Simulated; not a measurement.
# K3Hg: from a guess to a relaxed structure, part 2 of 3

The task: take a trial cell of K3Hg to zero force and stress.

DFT PBE, scalar-relativistic, plane waves, PAW. The steps go on from the part before.

**4. Final relaxation**

The end of the coarse run is made exact in the group found at a tolerance of 0.06 Å and reduced to its primitive cell.

The input, input.yaml:

```yaml
crystal:
  lattice:
    - [7.6198398211, 0.0, 0.0]
    - [0.0, 7.6198398211, 0.0]
    - [0.0, 0.0, 4.1347065814]
  atoms:
    - { symbol: K, position: [0.0, 0.5, 0.0] }
    - { symbol: K, position: [0.5, 0.0, 0.0] }
    - { symbol: K, position: [0.0, 0.0, 0.0] }
    - { symbol: Hg, position: [0.5, 0.5, 0.0] }
basis:
  ecutwfc: 420
kpoints:
  mp_grid: { grid: [6, 6, 12] }
hamiltonian:
  xc: pbe
scf:
  occupations: { method: gaussian, width: 0.1 }
output:
  forces: true
  stress: true
  eigenvalues: true
  write_density: true
  write_potential: true
  elf: true
  volumetric_format: npy
relax:
  adjacent_minimum: "off"
  f_tol: 0.01
  max_steps: 80
  cell: { stress_tol: 0.05 }
```

The run is started by

```console
> dft run input.yaml --threads 1 --pin off --max-ram 2560MiB --backend cpu --events-out ev --progress --plain --runs-dir out
```

The program printed:

```text
Warning: RAYON_NUM_THREADS=1 ignored (pool sized by the plan → 1); use --threads N
Engine: dft, aarch64-unknown-linux-gnu
Pseudopotentials: kind: paw
Pseudopotential: K, paw, valence charge 9, recommended cutoff 420 eV (normal), K.paw
Pseudopotential: Hg, paw, valence charge 20, recommended cutoff 420 eV (normal), Hg.paw
Functional definition: PBE
  parameter kappa = 0.804
  parameter beta = 0.06672455060314922
  exchange = pbe_x(kappa = kappa, mu = beta*pi^2/3)
  correlation = pbe_c(beta = beta)
Crystal: 4 atoms, lattice volume = 240.069 Å³
Basis set: ecut = 420 eV, 4697 PW (Γ), exchange–correlation on 108×108×60 points (8 copies of the dense FFT grid, shifted against one another)
Bands: 29, of which v1, the nominal top of the filled ones, is band 24 counted from 1 (23 counted from 0)
Symmetry: 16 space group operations
Space group: P4/mmm (ITA 123), of the structure as read, at distance tolerance 6.2e-5 Å
k-points: 70 of 432
Non-local potential: K, projectors of the file, l = 0: 3, l = 1: 2, l = 2: 2
Non-local potential: Hg, projectors of the file, l = 0: 3, l = 1: 2, l = 2: 2, l = 3: 1
PAW form: soft (Blöchl's): semilocal exchange-correlation on the pseudo side does not see the compensation charge
PAW one-centre angular grid: K, 110 points (default); XC on 64 Gauss nodes
PAW one-centre angular grid: Hg, 590 points (default); XC on 64 Gauss nodes
Initial density: superposition of atomic densities (neutral atoms: chi_scale 0, normalization atom), corrected by the library's trained network
Initial wavefunctions: pseudopotential atomic-orbital guess
Functional: x = pbe(κ = 0.804, μ = 0.2195149727645171), c = pbe(β = 0.06672455060314922)
SCF iter   1: F=—  HF=-18426.456839 eV  |F-HF|=—  |Δ(HF+E_count)|=         —  Δρ=9.59e-4  dr2=9.02e-3  ethr=1.77e-3  ⟨swp⟩=6.9  Hψ=8732  notcnv=0
preconditioner: auto → Kerker (q_TF=auto, 2.079 Å⁻¹)  [metal: Δε(μ)=0.022 eV  Ē_g=6.780 eV  σ=0.100 eV  W_gap=0.12  n_scr=38 (ndim 8)  ℏωp=9.3 eV  f_vac=0.000  D(μ)=3.41/eV (n_scr^D=10)]
SCF iter   2: F=—  HF=-18426.457780 eV  |F-HF|=—  |Δ(HF+E_count)|=   9.40e-4  Δρ=6.90e-4  dr2=6.94e-3  ethr=1.92e-5  ⟨swp⟩=1.9  Hψ=2716  notcnv=0
SCF iter   3: F=—  HF=-18426.456714 eV  |F-HF|=—  |Δ(HF+E_count)|=   1.07e-3  Δρ=2.55e-4  dr2=8.66e-4  ethr=1.48e-5  ⟨swp⟩=1.9  Hψ=2089  notcnv=0
SCF iter   4: F=—  HF=-18426.456572 eV  |F-HF|=—  |Δ(HF+E_count)|=   1.43e-4  Δρ=1.00e-4  dr2=5.56e-5  ethr=1.84e-6  ⟨swp⟩=2.0  Hψ=2114  notcnv=0
SCF iter   5: F=—  HF=-18426.456824 eV  |F-HF|=—  |Δ(HF+E_count)|=   2.52e-4  Δρ=3.49e-5  dr2=1.67e-5  ethr=1.18e-7  ⟨swp⟩=2.6  Hψ=2939  notcnv=0
SCF iter   6: F=—  HF=-18426.456823 eV  |F-HF|=—  |Δ(HF+E_count)|=   3.99e-7  Δρ=1.48e-5  dr2=3.11e-6  ethr=3.56e-8  ⟨swp⟩=2.0  Hψ=2172  notcnv=0
SCF iter   7: F=—  HF=-18426.456823 eV  |F-HF|=—  |Δ(HF+E_count)|=   2.86e-7  Δρ=6.76e-6  dr2=8.22e-7  ethr=6.61e-9  ⟨swp⟩=1.6  Hψ=2041  notcnv=0
SCF iter   8: F=-18426.456823 eV  HF=-18426.456823 eV  |F-HF|=4.54e-8  |Δ(HF+E_count)|=   8.91e-8  Δρ=2.83e-6  dr2=8.17e-8  ethr=2.13e-10  ⟨swp⟩=10.3  Hψ=13272  notcnv=0
SCF 1 converged in 8 iterations: F = -18426.456823 eV  dr2 = 8.17e-8
relax step   1: F+E_penalty+E_count = -18426.45682303 eV  Δ(F+E_penalty+E_count) = +0.000e0 eV  max|allowed force component| = 1.361e-29 eV/Å  Δτ_max = 0.0000 Å  P = +0.299 GPa  Ω = 240.069 Å³  (8 SCF iters, dr2 threshold 1.00e-7 eV, accepted)
Crystal: 4 atoms, lattice volume = 242.895 Å³
Basis set: ecut = 420 eV, 4761 PW (Γ), exchange–correlation on 108×108×60 points (8 copies of the dense FFT grid, shifted against one another)
Initial density: handed on by an earlier stage of this run
Initial wavefunctions: those handed on with the density
iter 1 solved again at ethr=3.63e-6 eV; its pass at ethr=3.10e-3 eV (dr2=1.71e-3 eV) is discarded
SCF iter   1: F=—  HF=-18426.462288 eV  |F-HF|=—  |Δ(HF+E_count)|=         —  Δρ=4.07e-4  dr2=2.00e-3  ethr=3.63e-6  ⟨swp⟩=2.2  Hψ=10133  notcnv=0
preconditioner: auto → Kerker (q_TF=auto, 2.075 Å⁻¹)  [metal: Δε(μ)=0.023 eV  Ē_g=6.801 eV  σ=0.100 eV  W_gap=0.13  n_scr=38 (ndim 8)  ℏωp=9.2 eV  f_vac=0.000  D(μ)=3.43/eV (n_scr^D=10)]
SCF iter   2: F=—  HF=-18426.461954 eV  |F-HF|=—  |Δ(HF+E_count)|=   3.34e-4  Δρ=2.23e-4  dr2=8.49e-4  ethr=3.63e-6  ⟨swp⟩=1.3  Hψ=2079  notcnv=0
SCF iter   3: F=—  HF=-18426.461737 eV  |F-HF|=—  |Δ(HF+E_count)|=   2.17e-4  Δρ=6.15e-5  dr2=6.96e-5  ethr=1.81e-6  ⟨swp⟩=2.0  Hψ=2474  notcnv=0
SCF iter   4: F=—  HF=-18426.461959 eV  |F-HF|=—  |Δ(HF+E_count)|=   2.22e-4  Δρ=1.86e-5  dr2=1.96e-6  ethr=1.48e-7  ⟨swp⟩=2.0  Hψ=2223  notcnv=0
SCF iter   5: F=-18426.461959 eV  HF=-18426.461959 eV  |F-HF|=1.56e-7  |Δ(HF+E_count)|=   7.85e-7  Δρ=6.05e-6  dr2=1.38e-7  ethr=6.82e-10  ⟨swp⟩=12.2  Hψ=14192  notcnv=0
SCF 2 converged in 5 iterations: F = -18426.461959 eV  dr2 = 1.38e-7
relax step   2: F+E_penalty+E_count = -18426.46195949 eV  Δ(F+E_penalty+E_count) = -5.136e-3 eV  max|allowed force component| = 2.722e-28 eV/Å  Δτ_max = 0.0000 Å  P = +0.258 GPa  Ω = 242.895 Å³  energy of the carried Pulay correction = -9.813e-5 eV  (5 SCF iters, dr2 threshold 3.21e-7 eV, accepted)
Crystal: 4 atoms, lattice volume = 261.966 Å³
Basis set: ecut = 420 eV, 5087 PW (Γ), exchange–correlation on 108×108×60 points (8 copies of the dense FFT grid, shifted against one another)
iter 1 solved again at ethr=1.91e-4 eV; its pass at ethr=3.10e-3 eV (dr2=8.97e-2 eV) is discarded
SCF iter   1: F=—  HF=-18426.504531 eV  |F-HF|=—  |Δ(HF+E_count)|=         —  Δρ=2.51e-3  dr2=9.38e-2  ethr=1.91e-4  ⟨swp⟩=1.1  Hψ=10253  notcnv=0
preconditioner: auto → Kerker (q_TF=auto, 2.049 Å⁻¹)  [metal: Δε(μ)=0.020 eV  Ē_g=7.006 eV  σ=0.100 eV  W_gap=0.12  n_scr=38 (ndim 8)  ℏωp=8.9 eV  f_vac=0.000  D(μ)=3.70/eV (n_scr^D=14)]
SCF iter   2: F=—  HF=-18426.489406 eV  |F-HF|=—  |Δ(HF+E_count)|=   1.51e-2  Δρ=1.44e-3  dr2=4.16e-2  ethr=1.91e-4  ⟨swp⟩=1.0  Hψ=2031  notcnv=0
SCF iter   3: F=—  HF=-18426.479052 eV  |F-HF|=—  |Δ(HF+E_count)|=   1.04e-2  Δρ=4.09e-4  dr2=2.65e-3  ethr=8.85e-5  ⟨swp⟩=1.9  Hψ=2764  notcnv=0
SCF iter   4: F=—  HF=-18426.478606 eV  |F-HF|=—  |Δ(HF+E_count)|=   4.46e-4  Δρ=1.20e-4  dr2=1.08e-4  ethr=5.65e-6  ⟨swp⟩=1.8  Hψ=2280  notcnv=0
SCF iter   5: F=—  HF=-18426.478807 eV  |F-HF|=—  |Δ(HF+E_count)|=   2.00e-4  Δρ=3.58e-5  dr2=5.31e-6  ethr=2.29e-7  ⟨swp⟩=2.0  Hψ=2230  notcnv=0
SCF iter   6: F=—  HF=-18426.478814 eV  |F-HF|=—  |Δ(HF+E_count)|=   7.67e-6  Δρ=9.81e-6  dr2=6.24e-7  ethr=1.13e-8  ⟨swp⟩=2.3  Hψ=2743  notcnv=0
SCF iter   7: F=-18426.478815 eV  HF=-18426.478815 eV  |F-HF|=2.73e-9  |Δ(HF+E_count)|=   4.38e-7  Δρ=3.20e-6  dr2=8.50e-8  ethr=5.05e-10  ⟨swp⟩=13.5  Hψ=13881  notcnv=0
SCF 3 converged in 7 iterations: F = -18426.478815 eV  dr2 = 8.50e-8
relax step   3: F+E_penalty+E_count = -18426.47881474 eV  Δ(F+E_penalty+E_count) = -1.686e-2 eV  max|allowed force component| = 3.652e-28 eV/Å  Δτ_max = 0.0000 Å  P = +0.033 GPa  Ω = 261.966 Å³  energy of the carried Pulay correction = -7.316e-4 eV  (7 SCF iters, dr2 threshold 2.37e-7 eV, accepted)
Crystal: 4 atoms, lattice volume = 264.983 Å³
Basis set: ecut = 420 eV, 5135 PW (Γ), exchange–correlation on 108×108×60 points (8 copies of the dense FFT grid, shifted against one another)
iter 1 solved again at ethr=3.11e-6 eV; its pass at ethr=3.10e-3 eV (dr2=1.46e-3 eV) is discarded
SCF iter   1: F=—  HF=-18426.479495 eV  |F-HF|=—  |Δ(HF+E_count)|=         —  Δρ=3.73e-4  dr2=1.98e-3  ethr=3.11e-6  ⟨swp⟩=2.3  Hψ=10076  notcnv=0
preconditioner: auto → Kerker (q_TF=auto, 2.045 Å⁻¹)  [metal: Δε(μ)=0.018 eV  Ē_g=6.759 eV  σ=0.100 eV  W_gap=0.10  n_scr=38 (ndim 8)  ℏωp=8.8 eV  f_vac=0.000  D(μ)=3.51/eV (n_scr^D=10)]
SCF iter   2: F=—  HF=-18426.479168 eV  |F-HF|=—  |Δ(HF+E_count)|=   3.26e-4  Δρ=2.05e-4  dr2=8.63e-4  ethr=3.11e-6  ⟨swp⟩=1.8  Hψ=2211  notcnv=0
SCF iter   3: F=—  HF=-18426.478947 eV  |F-HF|=—  |Δ(HF+E_count)|=   2.21e-4  Δρ=7.13e-5  dr2=1.12e-4  ethr=1.84e-6  ⟨swp⟩=2.0  Hψ=2201  notcnv=0
SCF iter   4: F=—  HF=-18426.478915 eV  |F-HF|=—  |Δ(HF+E_count)|=   3.25e-5  Δρ=2.70e-5  dr2=4.24e-6  ethr=2.39e-7  ⟨swp⟩=2.0  Hψ=2571  notcnv=0
SCF iter   5: F=—  HF=-18426.479088 eV  |F-HF|=—  |Δ(HF+E_count)|=   1.73e-4  Δρ=1.11e-5  dr2=2.86e-7  ethr=9.03e-9  ⟨swp⟩=2.0  Hψ=3392  notcnv=0
SCF iter   6: F=—  HF=-18426.479088 eV  |F-HF|=—  |Δ(HF+E_count)|=   1.98e-7  Δρ=1.95e-6  dr2=2.22e-8  ethr=6.09e-10  ⟨swp⟩=2.0  Hψ=3625  notcnv=0
SCF iter   7: F=—  HF=-18426.479088 eV  |F-HF|=—  |Δ(HF+E_count)|=   2.77e-8  Δρ=1.03e-6  dr2=6.62e-9  ethr=4.72e-11  ⟨swp⟩=2.2  Hψ=2470  notcnv=0
SCF iter   8: F=—  HF=-18426.479088 eV  |F-HF|=—  |Δ(HF+E_count)|=   1.46e-9  Δρ=3.85e-7  dr2=1.38e-9  ethr=1.41e-11  ⟨swp⟩=2.0  Hψ=2573  notcnv=0
SCF iter   9: F=—  HF=-18426.479088 eV  |F-HF|=—  |Δ(HF+E_count)|=  3.42e-10  Δρ=1.20e-7  dr2=1.07e-10  ethr=2.94e-12  ⟨swp⟩=2.0  Hψ=2563  notcnv=0
SCF iter  10: F=-18426.479088 eV  HF=-18426.479088 eV  |F-HF|=0.00e0  |Δ(HF+E_count)|=  2.91e-11  Δρ=4.28e-8  dr2=8.65e-12  ethr=1.00e-12  ⟨swp⟩=6.4  Hψ=8599  notcnv=0
SCF 4 converged in 10 iterations: F = -18426.479088 eV  dr2 = 8.65e-12
relax step   4: F+E_penalty+E_count = -18426.47908786 eV  Δ(F+E_penalty+E_count) = -2.731e-4 eV  max|allowed force component| = 4.938e-28 eV/Å  Δτ_max = 0.0000 Å  P = +0.004 GPa  Ω = 264.983 Å³  energy of the carried Pulay correction = -8.275e-4 eV  (10 SCF iters, accepted)
Initial wavefunctions: pseudopotential atomic-orbital guess (no wavefunctions were taken with the density)
iter 1 solved again at ethr=6.33e-7 eV; its pass at ethr=3.10e-3 eV (dr2=2.97e-4 eV) is discarded
SCF iter   1: F=—  HF=-18426.477667 eV  |F-HF|=—  |Δ(HF+E_count)|=         —  Δρ=1.46e-4  dr2=3.72e-6  ethr=6.33e-7  ⟨swp⟩=3.4  Hψ=13946  notcnv=0
preconditioner: auto → Kerker (q_TF=auto, 2.045 Å⁻¹)  [metal: Δε(μ)=0.018 eV  Ē_g=6.716 eV  σ=0.100 eV  W_gap=0.10  n_scr=38 (ndim 8)  ℏωp=8.8 eV  f_vac=0.000  D(μ)=3.46/eV (n_scr^D=10)]
SCF iter   2: F=—  HF=-18426.479237 eV  |F-HF|=—  |Δ(HF+E_count)|=   1.57e-3  Δρ=7.36e-5  dr2=7.29e-7  ethr=7.91e-9  ⟨swp⟩=2.4  Hψ=3599  notcnv=0
SCF iter   3: F=—  HF=-18426.479701 eV  |F-HF|=—  |Δ(HF+E_count)|=   4.64e-4  Δρ=8.42e-6  dr2=2.37e-8  ethr=1.55e-9  ⟨swp⟩=2.0  Hψ=3504  notcnv=0
SCF iter   4: F=—  HF=-18426.479707 eV  |F-HF|=—  |Δ(HF+E_count)|=   5.40e-6  Δρ=6.45e-7  dr2=6.82e-9  ethr=5.04e-11  ⟨swp⟩=2.0  Hψ=2790  notcnv=0
SCF iter   5: F=—  HF=-18426.479707 eV  |F-HF|=—  |Δ(HF+E_count)|=   2.29e-9  Δρ=3.23e-7  dr2=1.97e-9  ethr=1.45e-11  ⟨swp⟩=2.0  Hψ=2196  notcnv=0
SCF iter   6: F=—  HF=-18426.479707 eV  |F-HF|=—  |Δ(HF+E_count)|=  2.73e-10  Δρ=9.12e-8  dr2=1.06e-10  ethr=4.19e-12  ⟨swp⟩=2.0  Hψ=2226  notcnv=0
SCF iter   7: F=-18426.479707 eV  HF=-18426.479707 eV  |F-HF|=3.64e-12  |Δ(HF+E_count)|=  5.09e-11  Δρ=3.23e-8  dr2=4.52e-12  ethr=1.00e-12  ⟨swp⟩=6.9  Hψ=9378  notcnv=0
SCF 5 converged in 7 iterations: F = -18426.479707 eV  dr2 = 4.52e-12
relax step   5: F+E_penalty+E_count = -18426.47970658 eV  Δ(F+E_penalty+E_count) = -6.187e-4 eV  max|allowed force component| = 2.761e-28 eV/Å  Δτ_max = 0.0000 Å  P = +0.002 GPa  Ω = 264.983 Å³  stress off target by 3.01e-3 GPa  SCF on the basis re-selected at this cell (its energy is not comparable with the rows above)  (7 SCF iters)
basis re-selected at this cell: Δ(F+E_penalty+E_count) = -6.187e-4 eV, ΔP = -0.002 GPa vs the last step (what re-selecting the basis moved, of the pressure what is left beyond the Pulay correction that the steps carried, after the strain that the cell walked since its last selection, with what the two solves' SCF thresholds leave and, on support functions, any second-order correction that the steps lacked; it is no measure of the basis error at this ecutwfc). This SCF's stress stands 3.01e-3 GPa from its target on what of the cell is left free (relax.cell.stress_tol is 5.00e-2 GPa) and its largest allowed force component is 2.76e-28 eV/Å (relax.f_tol is 1.00e-2 eV/Å): within both
SCF converged after 7 iterations
Free energy (F): -18426.479707 eV
Harris-Foulkes:  -18426.479707 eV  (|F-HF|=3.64e-12)
Internal energy: -18426.462402 eV  (E = F + TS)
E sigma→0 (E₀):  -18426.471054 eV
Entropy (-TS):   -0.017305 eV (-4.326 meV/atom)
Fermi energy:    2.610635 eV
--- Per-component energies (eV) ---
  E_band       = -1046.815598
  E_kinetic    = 1361.593471
  E_local      = -6814.528605  (includes V_loc(G=0)·N_el)
  E_nonlocal   = 111.711689
  E_hartree    = 2788.483374
  E_xc         = -621.313741
  E_vxc        = -750.592809  (∫ρ·V_xc dr)
  E_paw        = -12291.581703  (= ΣΔE_a)
  E_vpaw       = -531.967053  (= ΣTr[D̂ρ^β])
  E_aug_tail   = 0.000919  (compensation charges beyond the density's cutoff)
  E_ewald      = -2960.827806
  E_smearing   = -0.017305  (= −TS)
  E_closure    = -0.000000  (closes the sum)
  Σ components = -18426.479707   (vs F -18426.479707, Δ=0.00e0)
--- Forces (eV/Å), atoms counted from 1 ---
  atom   1  K     -0.00000000     0.00000000     0.00000000
  atom   2  K      0.00000000    -0.00000000     0.00000000
  atom   3  K      0.00000000     0.00000000     0.00000000
  atom   4  Hg     0.00000000    -0.00000000     0.00000000
  max |Σ_I F_I| component: 5.11e-28 eV/Å
--- Stress (GPa, compression-positive) ---
        0.003006       0.000000       0.000000
        0.000000       0.003006       0.000000
        0.000000       0.000000      -0.001417
  P = ⅓ Tr σ = 0.0015 GPa (0.015 kbar)
--- Band table (eV; the first three rows and the last of 70) ---
  k-point 0: bands = ["-112.4785", "-60.9319", "-60.9319", "-60.9090", "-29.7396", "-29.6891", "-29.6878", "-13.3173", "-13.3173", "-13.1560", "-13.1422", "-13.1422", "-13.1294", "-13.1294", "-13.1275", "-13.1227", "-4.4045", "-4.3907", "-4.3606", "-4.2830", "-4.2830", "-2.0263", "1.2005", "2.6592", "2.6592", "3.0088", "4.2027", "4.6119", "4.8228"]
  k-point 1: bands = ["-112.4785", "-60.9319", "-60.9319", "-60.9090", "-29.7393", "-29.6887", "-29.6875", "-13.3164", "-13.3164", "-13.1628", "-13.1415", "-13.1415", "-13.1340", "-13.1291", "-13.1288", "-13.1288", "-4.3934", "-4.3900", "-4.3599", "-4.2879", "-4.2879", "-1.9812", "1.2657", "2.7053", "2.7053", "3.0857", "4.2492", "4.6822", "4.8282"]
  k-point 2: bands = ["-112.4785", "-60.9319", "-60.9319", "-60.9090", "-29.7383", "-29.6878", "-29.6865", "-13.3140", "-13.3140", "-13.1815", "-13.1518", "-13.1464", "-13.1397", "-13.1397", "-13.1273", "-13.1273", "-4.3881", "-4.3635", "-4.3582", "-4.3011", "-4.3011", "-1.8487", "1.4563", "2.8415", "2.8415", "3.3114", "4.3859", "4.7880", "4.8357"]
  k-point 69: bands = ["-112.4785", "-60.9319", "-60.9319", "-60.9092", "-29.7329", "-29.6840", "-29.6840", "-13.2483", "-13.2360", "-13.2360", "-13.2244", "-13.2244", "-13.1955", "-13.1905", "-13.1342", "-13.1285", "-4.3713", "-4.3537", "-4.3537", "-4.3500", "-4.2431", "-0.9669", "2.8284", "3.3695", "3.3922", "3.3922", "3.7602", "3.7602", "3.9888"]
--- Relaxed structure (4 steps of the walk, 4 accepted, 1 SCFs on fresh bases) ---
  F+E_penalty+E_count = -18426.47970658 eV   max|allowed force component| = 2.761e-28 eV/Å   (the final SCF, on the basis selected at the relaxed cell)
  cell:  # Å, volume = 264.9832 Å³
    - [7.917119450215998, 1.8889952020563823e-33, 0.0]
    - [1.8889952020563823e-33, 7.917119450215998, 0.0]
    - [0.0, 0.0, 4.227502782005114]
  atoms:
    - { symbol: K, position: [2.591695568078519e-37, 0.5000000000000001, 0.0] }
    - { symbol: K, position: [0.5000000000000001, -1.666090008050568e-37, 0.0] }
    - { symbol: K, position: [8.268743002917744e-37, 5.491926322833427e-37, 0.0] }
    - { symbol: Hg, position: [0.5000000000000001, 0.5000000000000001, 0.0] }
```

It took 4.9 min on 1 thread of Arm Neoverse N1, shared host; peak memory 0.69 GiB.

The steps of the relaxation:

```csv
step,energy from step 1 (eV/cell),largest force component (eV/Å),pressure (GPa),volume (Å³)
1,0.0000,0.0000,0.30,240.07
2,-0.0051,0.0000,0.26,242.89
3,-0.0220,0.0000,0.03,261.97
4,-0.0223,0.0000,0.00,264.98
5,-0.0229,0.0000,0.00,264.98
```

Step 1 is the start. Step 5 repeats the geometry before it on a plane-wave basis chosen anew for that cell, so its energy need not be comparable with the rows above.

|  | before | after | change |
| --- | --- | --- | --- |
| a (Å) | 7.620 | 7.917 | +3.9 % |
| b (Å) | 7.620 | 7.917 | +3.9 % |
| c (Å) | 4.135 | 4.228 | +2.2 % |
| volume (Å³/atom) | 60.02 | 66.25 | +10.4 % |
| shortest distance (Å) | 3.810 | 3.959 | +3.9 % |
| space group (0.01 Å) | P4/mmm | P4/mmm | same |

Forces and stress were held to the start's 16 operations: a distortion of lower symmetry was not tested.

Density in a lattice plane of the grid's cell (edges 7.92 and 7.92 Å, at 0.000 of the third edge), which holds K and Hg.

Ten even steps from '0' (0.01 e/Å³) to '9' (17.66 e/Å³):
```
210000000001210000000001
000000000000000000000000
000000000000000000000000
000000000000000000000000
000000000000000000000000
000000000000000000000000
000000000000000000000000
000000000000100000000000
210000000014641000000001
221000000026962000000012
210000000014641000000001
000000000000100000000000
000000000000000000000000
000000000000000000000000
000000000000000000000000
000000000000000000000000
000000000000000000000000
000000000000000000000000
210000000001210000000001
221000000012221000000012
```
Columns run along the first of these edges and rows up along the second, over one cell in 24 and 20 even steps from the bottom left corner. Atoms in the plane (fractional): K at (0.00, 0.50), K at (0.50, 1.00), K at (0.00, 0.00), Hg at (0.50, 0.50).

ELF in the same plane.

Ten even steps from ' ' (0.02) to '@' (0.87):
```
@@@@@@**..      ..##@@@@@@@@@@##..      ..**@@@@
@@@@##::    ..    ::##@@@@@@##::    ..    ::##@@
==--..    ..::      ..--==--..      ::..    ..--
        ..::::..                  ..::::..      
      ..::::::......................::::::..    
          ........::----------::........        
==--..      ....::--------------::....      ..--
@@@@##::    ..::----====++====----::..    ::##@@
@@@@@@##..  ..------++++**++++------..  ..##@@@@
++%%@@%%..  ..----==++##@@##++==----..  ..%%@@%%
@@@@@@##..  ..------++++**++++------..  ..##@@@@
@@@@##::    ..::----====++====----::..    ::##@@
==--..      ....::--------------::....      ..--
          ........::----------::........        
      ..::::::......................::::::..    
        ..::::..                  ..::::..      
==--..    ..::      ..--==--..      ::..    ..--
@@@@##::    ..    ::##@@@@@@##::    ..    ::##@@
@@@@@@**..      ..##@@@@@@@@@@##..      ..**@@@@
++%%@@%%::      ::%%@@%%++%%@@%%::      ::%%@@%%
```
Columns run along the first of these edges and rows up along the second, over one cell in 24 and 20 even steps from the bottom left corner. Atoms in the plane (fractional): K at (0.00, 0.50), K at (0.50, 1.00), K at (0.00, 0.00), Hg at (0.50, 0.50).

Both are smooth fields of the valence electrons: close to the nuclei they are not physical.

(Part 2 of 3 ends here.)
